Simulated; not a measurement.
# ZrTi3O8: further runs on a relaxed guess, part 2 of 3

The task, for ZrTi3O8: locate the band edges and the effective masses and repeat the electronic structure at other levels of theory.

DFT PBE, scalar-relativistic, plane waves, PAW. The steps go on from the part before.

### Step 4. Level of theory: r2SCAN

File input.yaml:

```yaml
crystal:
  lattice:
    - [2.7387578493, -2.7394700935, -0.0010919628]
    - [2.7387578493, 2.7394700935, -0.0010919628]
    - [-0.0096338062, 0.0, 9.9365148165]
  atoms:
    - { symbol: Zr, position: [0.3727419078, 0.6272580922, 0.0] }
    - { symbol: Ti, position: [0.373316244, 0.0953244212, 0.7357103223] }
    - { symbol: Ti, position: [0.9046755788, 0.626683756, 0.2642896777] }
    - { symbol: Ti, position: [0.8630782245, 0.1369217755, 0.5] }
    - { symbol: O, position: [0.373151824, 0.6293409688, 0.7778228579] }
    - { symbol: O, position: [0.8742169367, 0.1274302796, 0.3009359139] }
    - { symbol: O, position: [0.8726771223, 0.6280086463, 0.0617236345] }
    - { symbol: O, position: [0.3735317566, 0.1230732574, 0.5379919606] }
    - { symbol: O, position: [0.3719913537, 0.1273228777, 0.9382763655] }
    - { symbol: O, position: [0.8769267426, 0.6264682434, 0.4620080394] }
    - { symbol: O, position: [0.3706590312, 0.626848176, 0.2221771421] }
    - { symbol: O, position: [0.8725697204, 0.1257830633, 0.6990640861] }
basis:
  ecutwfc: 500
kpoints:
  mp_grid: { grid: [8, 8, 4] }
  band_path:
    path:
      - [[0.0, 0.0, 0.0], [0.0, 0.0, 0.5], [-0.49994182, 0.49994182, 0.5]]
      - [[-0.50005818, -0.49994182, 0.5], [-0.5, -0.5, 0.5], [0.0, 0.0, 0.0], [-0.5, 0.5, 0.0]]
      - [[-0.5, 0.0, 0.5], [0.0, 0.0, 0.0], [-0.5, 0.0, 0.0]]
    npoints: 10
hamiltonian:
  xc: r2scan
scf:
  occupations: { method: gaussian, width: 0.02 }
  n_extra_bands: 30
output:
  forces: true
  stress: true
  eigenvalues: true
  populations: true
  dos: { projected: true, de: 0.02, nscf_kmesh: { grid: [12, 12, 6] } }
  bader: false
  write_density: true
  write_potential: true
  elf: true
  volumetric_format: npy
```

Run with:

```console
dft run input.yaml --threads 4 --pin off --max-ram 8192MiB --backend cpu --events-out ev --progress --plain --runs-dir out
```

The log of the run:

```text
Warning: RAYON_NUM_THREADS=4 ignored (pool sized by the plan → 4); use --threads N
scf.n_extra_bands = 30 over 48 filled bands (N_el = 96.0): the run solves 78 bands
Engine: dft, x86_64-unknown-linux-gnu
Pseudopotentials: kind: paw
Pseudopotential: Zr, paw, valence charge 12, recommended cutoff 500 eV (meta_gga), Zr.paw
Pseudopotential: Ti, paw, valence charge 12, recommended cutoff 500 eV (meta_gga), Ti.paw
Pseudopotential: O, paw, valence charge 6, recommended cutoff 500 eV (meta_gga), O.paw
Functional definition: r2SCAN
  parameter k0 = 0.174
  parameter k1 = 0.065
  parameter a1 = 4.9479
  exchange = r2scan_x(k0 = k0, k1 = k1, a1 = a1)
  correlation = r2scan_c
Crystal: 12 atoms, lattice volume = 149.102 Å³
Basis set: ecut = 500 eV, 3737 PW (Γ), exchange–correlation on 120×120×300 points (64 copies of the dense FFT grid, shifted against one another)
Bands: 78, of which v1, the nominal top of the filled ones, is band 48 counted from 1 (47 counted from 0)
Symmetry: 2 space group operations
Space group: C2 (ITA 5), of the structure as read, at distance tolerance 5.3e-5 Å
k-points: 78 of 256 (time reversal used)
Non-local potential: Zr, projectors of the file, l = 0: 3, l = 1: 2, l = 2: 2, l = 3: 2
Non-local potential: Ti, projectors of the file, l = 0: 3, l = 1: 2, l = 2: 3, l = 3: 1
Non-local potential: O, projectors of the file, l = 0: 2, l = 1: 2, l = 2: 1
PAW form: soft (Blöchl's): semilocal exchange-correlation on the pseudo side does not see the compensation charge
PAW frozen core: Zr, regenerated for the run's functional (the file was generated under x = pbe(κ = 0.804, μ = 0.2195149727645171), c = pbe(β = 0.06672455060314922))
PAW frozen core: Ti, regenerated for the run's functional (the file was generated under x = pbe(κ = 0.804, μ = 0.2195149727645171), c = pbe(β = 0.06672455060314922))
PAW frozen core: O, regenerated for the run's functional (the file was generated under x = pbe(κ = 0.804, μ = 0.2195149727645171), c = pbe(β = 0.06672455060314922))
PAW one-centre angular grid: Zr, 590 points (default); XC on 160 Gauss nodes
PAW one-centre angular grid: Ti, 590 points (default); XC on 160 Gauss nodes
PAW one-centre angular grid: O, 302 points (default); XC on 160 Gauss nodes
Initial density: superposition of atomic densities (neutral atoms: chi_scale 0, normalization atom), corrected by the library's trained network
Initial wavefunctions: pseudopotential atomic-orbital guess
Functional: x = r2scan, c = r2scan; τ floored in thin density (d = 2e-4 eV/Å³)
SCF iter   1: F=—  HF=-16276.734038 eV  |F-HF|=—  |Δ(HF+E_count)|=         —  Δρ=2.35e-2  dr2=1.04e0  dr2_τ=7.49e-1  ethr=1.77e-3  ⟨swp⟩=5.9  Hψ=23331  notcnv=0  defer=1075
preconditioner: auto → Resta (q_TF=auto, 2.535 Å⁻¹)  ε∞=3.5  [insulator: Δε(μ)=3.105 eV  Ē_g=16.246 eV  σ=0.020 eV  W_gap=1.00  n_scr=48 (ndim 8)  ℏωp=25.4 eV  f_vac=0.113  D(μ)=0.00/eV (n_scr^D=0)  ε∞_Penn≈3.5]
SCF iter   2: F=—  HF=-16276.822564 eV  |F-HF|=—  |Δ(HF+E_count)|=   8.85e-2  Δρ=1.42e-2  dr2=1.98e-1  dr2_τ=6.57e-2  ethr=1.08e-3  ⟨swp⟩=3.0  Hψ=11367  notcnv=0  defer=1653
SCF iter   3: F=—  HF=-16276.790815 eV  |F-HF|=—  |Δ(HF+E_count)|=   3.17e-2  Δρ=3.97e-3  dr2=1.53e-2  dr2_τ=1.45e-3  ethr=2.07e-4  ⟨swp⟩=2.0  Hψ=7202  notcnv=0  defer=1653
SCF iter   4: F=—  HF=-16276.790461 eV  |F-HF|=—  |Δ(HF+E_count)|=   3.54e-4  Δρ=1.40e-3  dr2=1.95e-3  dr2_τ=4.33e-4  ethr=1.59e-5  ⟨swp⟩=2.0  Hψ=7848  notcnv=0  defer=1653
SCF iter   5: F=—  HF=-16276.790489 eV  |F-HF|=—  |Δ(HF+E_count)|=   2.80e-5  Δρ=3.90e-4  dr2=1.74e-4  dr2_τ=3.55e-5  ethr=2.03e-6  ⟨swp⟩=2.0  Hψ=7423  notcnv=0  defer=1653
SCF iter   6: F=—  HF=-16276.790510 eV  |F-HF|=—  |Δ(HF+E_count)|=   2.02e-5  Δρ=1.52e-4  dr2=3.78e-5  dr2_τ=3.50e-6  ethr=1.81e-7  ⟨swp⟩=2.2  Hψ=7161  notcnv=0  defer=1653
SCF iter   7: F=—  HF=-16276.790334 eV  |F-HF|=—  |Δ(HF+E_count)|=   1.76e-4  Δρ=7.68e-5  dr2=9.40e-6  dr2_τ=9.86e-7  ethr=3.94e-8  ⟨swp⟩=2.0  Hψ=8548  notcnv=0  defer=1653
SCF iter   8: F=—  HF=-16276.790334 eV  |F-HF|=—  |Δ(HF+E_count)|=   3.23e-7  Δρ=2.09e-5  dr2=6.76e-7  dr2_τ=6.20e-8  ethr=9.79e-9  ⟨swp⟩=2.0  Hψ=6394  notcnv=0  defer=1653
SCF iter   9: F=—  HF=-16276.790334 eV  |F-HF|=—  |Δ(HF+E_count)|=   2.92e-7  Δρ=9.11e-6  dr2=1.42e-7  dr2_τ=1.59e-8  ethr=1.04e-10  ⟨swp⟩=16.6  Hψ=43306  notcnv=0
SCF iter  10: F=-16276.790334 eV  HF=-16276.790334 eV  |F-HF|=1.62e-9  |Δ(HF+E_count)|=  1.71e-10  Δρ=2.66e-6  dr2=8.18e-9  dr2_τ=1.30e-9  ethr=1.04e-10  ⟨swp⟩=8.1  Hψ=27552  notcnv=0
SCF 1 converged in 10 iterations: F = -16276.790334 eV  dr2 = 8.18e-9
NSCF: frozen V_eff on 73 k-points
NSCF: frozen V_eff on 242 k-points
SCF converged after 10 iterations
Free energy (F): -16276.790334 eV
Harris-Foulkes:  -16276.790334 eV  (|F-HF|=1.62e-9)
Internal energy: -16276.790334 eV  (E = F + TS)
E sigma→0 (E₀):  -16276.790334 eV
Fermi energy:    7.922967 eV
--- Per-component energies (eV) ---
  E_band       = -973.551946
  E_kinetic    = 2558.911271
  E_local      = -7228.003711  (includes V_loc(G=0)·N_el)
  E_nonlocal   = 457.582145
  E_hartree    = 2752.490397
  E_xc         = -1026.955156
  E_vxc        = -1463.329407  (∫ρ·V_xc dr)
  E_paw        = -7410.006615  (= ΣΔE_a)
  E_vpaw       = -898.967445  (= ΣTr[D̂ρ^β])
  E_aug_tail   = 0.008787  (compensation charges beyond the density's cutoff)
  E_vtau       = 95.264336  (kinetic-family band-sum trace: ∫τ·v_τ [+ j·A + Jᵃ·Aᵃ] dr)
  E_ewald      = -6379.636810
  E_core_change = -1.180640  (= ΣΔE_core)
  E_smearing   = -0.000000  (= −TS)
  E_closure    = -0.000000  (closes the sum)
  Σ components = -16276.790334   (vs F -16276.790334, Δ=0.00e0)
--- Forces (eV/Å), atoms counted from 1 ---
  atom   1  Zr     0.00000000    -0.00909702     0.00000000
  atom   2  Ti    -0.01177068     0.00541918     0.02262684
  atom   3  Ti     0.01177068     0.00541918    -0.02262684
  atom   4  Ti     0.00000000     0.01301271     0.00000000
  atom   5  O      0.03986783     0.03489505    -0.00074488
  atom   6  O      0.01344669    -0.01431854     0.12682863
  atom   7  O      0.00645298    -0.00877461     0.09620865
  atom   8  O      0.01263329    -0.01926038     0.10617244
  atom   9  O     -0.00645298    -0.00877461    -0.09620865
  atom  10  O     -0.01263329    -0.01926038    -0.10617244
  atom  11  O     -0.03986783     0.03489505     0.00074488
  atom  12  O     -0.01344669    -0.01431854    -0.12682863
  max |Σ_I F_I| component: 1.63e-4 eV/Å
--- Stress (GPa, compression-positive) ---
       -3.994002       0.000000      -0.002907
        0.000000      -3.991346       0.000000
       -0.002906       0.000000      -4.356835
  P = ⅓ Tr σ = -4.1141 GPa (-41.141 kbar)
--- Band table (eV; the first three rows and the last of 78) ---
  k-point 0: bands = ["-52.1232", "-51.9996", "-51.9962", "-42.1782", "-27.4182", "-27.2712", "-27.2710", "-27.2305", "-27.1429", "-27.1275", "-27.1268", "-27.1198", "-27.1184", "-19.7222", "-19.6085", "-19.6080", "-11.8029", "-11.2933", "-11.2722", "-10.9508", "-10.9012", "-10.6581", "-10.5797", "-10.3347", "2.5422", "2.8100", "2.8742", "2.8908", "2.9619", "3.0014", "3.0593", "3.3296", "4.5912", "4.5915", "4.6078", "4.6227", "4.7384", "5.0868", "5.3580", "5.4600", "5.4696", "5.6963", "5.7579", "5.7670", "6.0737", "6.0775", "6.3744", "6.3927", "9.2212", "9.5831", "9.7254", "10.6585", "10.6686", "10.8359", "10.8410", "10.9779", "11.0049", "11.3621", "11.5837", "11.8184", "11.9489", "12.2649", "12.4141", "12.6410", "13.7176", "13.9541", "13.9545", "15.1995", "15.3422", "16.4134", "16.7385", "18.7539", "20.0601", "22.4521", "22.4722", "22.6422", "22.7617", "23.6731"]
  k-point 1: bands = ["-52.1232", "-51.9996", "-51.9962", "-42.1782", "-27.4178", "-27.2712", "-27.2710", "-27.2318", "-27.1420", "-27.1276", "-27.1267", "-27.1198", "-27.1183", "-19.7222", "-19.6085", "-19.6080", "-11.7654", "-11.4583", "-11.1311", "-10.9636", "-10.8912", "-10.6944", "-10.5355", "-10.3532", "2.5773", "2.8040", "2.8779", "2.8947", "2.9497", "2.9981", "3.0631", "3.2594", "4.5727", "4.5747", "4.6367", "4.6484", "4.8378", "5.0945", "5.3546", "5.4694", "5.4795", "5.6208", "5.7072", "5.7164", "6.1331", "6.1345", "6.3534", "6.3716", "9.2238", "9.5721", "9.7345", "10.6542", "10.6708", "10.8181", "10.8518", "10.9761", "11.0087", "11.3610", "11.5763", "11.7911", "11.9546", "12.2312", "12.4063", "12.8233", "13.7460", "13.9547", "13.9553", "14.9265", "15.5052", "16.0573", "17.1644", "18.4386", "20.5602", "22.3671", "22.4941", "22.5088", "22.8391", "23.5200"]
  k-point 2: bands = ["-52.1232", "-51.9997", "-51.9961", "-42.1782", "-27.4174", "-27.2713", "-27.2711", "-27.2332", "-27.1411", "-27.1276", "-27.1266", "-27.1198", "-27.1183", "-19.7222", "-19.6086", "-19.6081", "-11.6977", "-11.5760", "-11.0585", "-10.9851", "-10.8785", "-10.7236", "-10.4939", "-10.3795", "2.6218", "2.7906", "2.8834", "2.8997", "2.9374", "2.9942", "3.0721", "3.1833", "4.5625", "4.5656", "4.6537", "4.6650", "5.0143", "5.0304", "5.3838", "5.4810", "5.4934", "5.5099", "5.6606", "5.6705", "6.1932", "6.1965", "6.3207", "6.3402", "9.2266", "9.5621", "9.7426", "10.6507", "10.6721", "10.8068", "10.8564", "10.9727", "11.0138", "11.3597", "11.5728", "11.7638", "11.9598", "12.2069", "12.4015", "13.0253", "13.7524", "13.9552", "13.9558", "14.7150", "15.6820", "15.7719", "17.5080", "18.1150", "21.4906", "21.5119", "22.5067", "22.5238", "22.9774", "23.4120"]
  k-point 77: bands = ["-52.1168", "-51.9966", "-51.9966", "-42.1597", "-27.4342", "-27.3942", "-27.3904", "-27.2113", "-27.1906", "-27.1890", "-27.1490", "-27.1487", "-27.0971", "-20.0397", "-20.0397", "-19.6331", "-10.6456", "-10.5796", "-10.5758", "-10.2990", "-10.2981", "-10.0745", "-10.0679", "-9.9404", "2.2931", "2.2991", "2.3539", "2.3861", "2.4662", "2.6992", "2.7090", "2.7962", "2.8687", "2.9486", "3.0798", "3.0800", "3.5419", "3.7466", "3.7579", "4.2218", "4.9385", "4.9458", "5.0231", "5.3685", "5.7127", "6.4119", "6.4930", "6.5161", "10.3712", "10.4033", "10.5272", "10.5563", "10.5762", "10.7099", "11.3570", "11.3592", "11.5822", "12.0677", "12.0714", "13.4156", "13.5059", "13.5108", "14.0867", "14.2044", "14.2054", "14.3396", "15.0560", "16.4335", "18.8625", "18.8754", "18.8810", "19.0379", "19.4737", "19.5123", "19.5313", "19.7924", "22.2817", "22.4314"]
--- Löwdin populations: 12 sites ---
  site symbol       q [e]
     0     Zr     10.4474
     1     Ti     10.5432
     2     Ti     10.5432
     3     Ti     10.5399
     4      O      6.6986
     5      O      6.6987
     6      O      6.7007
     7      O      6.6851
     8      O      6.7007
     9      O      6.6851
    10      O      6.6986
    11      O      6.6987
  spilling = 0.003752 (of n_electrons = 96.000000)
```

It took 88 s on 4 threads of Intel Xeon 6975P-C (Granite Rapids), shared host; peak memory 2.5 GiB.

Site by site:

```csv
atom,Löwdin electrons
Zr1,10.45
Ti2,10.54
Ti3,10.54
Ti4,10.54
O5,6.70
O6,6.70
O7,6.70
O8,6.69
O9,6.70
O10,6.69
O11,6.70
O12,6.70
```

The Löwdin counts miss 0.36 of the 96 electrons, which the atomic orbitals do not span, so they are no charges.

From bands.tsv, the levels nearest the gap at the path's corners, in eV from the valence-band top:

```
point  band 45  band 46  band 47  band 48  band 49  band 50  band 51  band 52
    Γ    -0.55    -0.55    -0.25    -0.23     2.59     2.96     3.10     4.03
    A    -0.43    -0.43    -0.31    -0.29     2.60     2.94     3.12     4.03
   I2    -0.91    -0.21    -0.13    -0.11     3.75     3.78     3.90     3.93
    I    -0.91    -0.21    -0.13    -0.11     3.75     3.78     3.90     3.93
   M2    -0.91    -0.21    -0.13    -0.11     3.75     3.78     3.90     3.93
    Γ    -0.55    -0.55    -0.25    -0.23     2.59     2.96     3.10     4.03
    Y    -0.62    -0.04    -0.04     0.00     3.70     3.73     3.76     3.84
   L2    -0.89    -0.80    -0.75    -0.69     3.52     3.69     3.73     3.79
    Γ    -0.55    -0.55    -0.25    -0.23     2.59     2.96     3.10     4.03
   V2    -0.94    -0.88    -0.81    -0.80     3.57     3.65     3.75     3.81
```

Highest filled and lowest empty level along the path:

```
distance (1/Å)  highest filled (eV)  lowest empty (eV)
          0.00                -0.23               2.59
          0.13                -0.25               2.60
          0.25                -0.28               2.60
          0.55                -0.37               2.88
          1.00                -0.23               3.36
          1.46                -0.11               3.75
          1.46                -0.11               3.75
          1.46                -0.11               3.75
          1.58                -0.10               3.68
          2.06                -0.26               3.27
          2.53                -0.22               2.67
          3.00                -0.33               3.13
          3.46                -0.10               3.51
          3.80                -0.69               3.52
          4.15                -0.59               3.29
          4.50                -0.28               2.75
          4.83                -0.28               2.75
          5.16                -0.59               3.30
          5.48                -0.80               3.57
```

Counts of states by energy window (eV from the valence-band top), total and by projection:

| from | to | total | Zr 4d | Ti 3d | O 2p |
| --- | --- | --- | --- | --- | --- |
| -4 | -3 | 12.01 | 0.59 | 2.22 | 8.79 |
| -3 | -2 | 9.41 | 0.35 | 1.33 | 7.43 |
| -2 | -1 | 10.05 | 0.20 | 0.77 | 8.72 |
| -1 | 0 | 9.75 | 0.09 | 0.36 | 9.10 |
| 0 | 1 | 0.03 | 0.00 | 0.00 | 0.02 |
| 1 | 2 | 0.00 | 0.00 | 0.00 | 0.00 |
| 2 | 3 | 0.22 | 0.00 | 0.20 | 0.01 |
| 3 | 4 | 10.78 | 0.14 | 9.33 | 1.03 |
| 4 | 5 | 7.12 | 0.33 | 5.18 | 1.35 |
| 5 | 6 | 5.67 | 1.93 | 2.38 | 0.80 |
| 6 | 7 | 8.20 | 1.67 | 3.95 | 1.83 |
| 7 | 8 | 4.37 | 0.97 | 1.70 | 1.21 |

A further 55 or so states lie below the table's range.

The maps below are laid out on this run's own conventional cell (a, b, c = 5.478, 5.479, 9.937 Å).

Density in a lattice plane of the grid's cell (edges 5.48 and 9.94 Å, at 0.127 of the third edge), which holds Zr and Ti and O.

Ten even steps from ' ' (0.02 e/Å³) to '@' (9.81 e/Å³):
```
            ::--::          
                            
              ..            
            --**--          
--..        --++--        ..
##==                      ==
--..                      ..
                            
++::                      ::
@@##..                  ..##
++::                      ::
                            
--..                      ..
##==                      ==
--..        --++--        ..
            --**--          
              ..            
                            
            ::--::          
          ..==::==..        
```
Columns run along the first of these edges and rows up along the second, over one cell in 14 and 20 even steps from the bottom left corner. Atoms in the plane (fractional): Zr at (0.50, 0.00), Ti at (0.00, 0.50), O at (0.50, 0.78), O at (0.00, 0.30), O at (0.50, 0.22), O at (1.00, 0.70).

ELF in the same plane.

Ten even steps from ' ' (0.00) to '@' (0.83):
```
      ..  ++@@@@@@++  ..    
      ..    ..--..    ..    
        ..==%%@@%%++..      
##**::  ::@@@@**@@@@--  ::**
@@@@##....@@@@##@@%%..  ##@@
--%%@@::  ++@@@@@@++  ::@@%%
@@@@##::    ::--::    ::##@@
::::..                  ..::
##**..              ..  ..**
  **==                  ==**
##**..  ..              ..**
::::..                  ..::
@@@@##::    ::--::    ::##@@
--%%@@::  ++@@@@@@++  ::@@%%
@@@@##  ..%%@@##@@@@....##@@
##**::  --@@@@**@@@@::  ::**
        ..++%%@@%%==..      
      ..    ..--..    ..    
      ..  ++@@@@@@++  ..    
          %%%%  %%%%        
```
Columns run along the first of these edges and rows up along the second, over one cell in 14 and 20 even steps from the bottom left corner. Atoms in the plane (fractional): Zr at (0.50, 0.00), Ti at (0.00, 0.50), O at (0.50, 0.78), O at (0.00, 0.30), O at (0.50, 0.22), O at (1.00, 0.70).

Both are smooth fields of the valence electrons: close to the nuclei they are not physical.

Maxima of ELF outside the ion cores: 0.85 in the shell around O, 0.7 Å from O; 0.84 beside O, off the lines to its neighbours, 0.7 Å from O.

(Continued in part 3 of 3.)
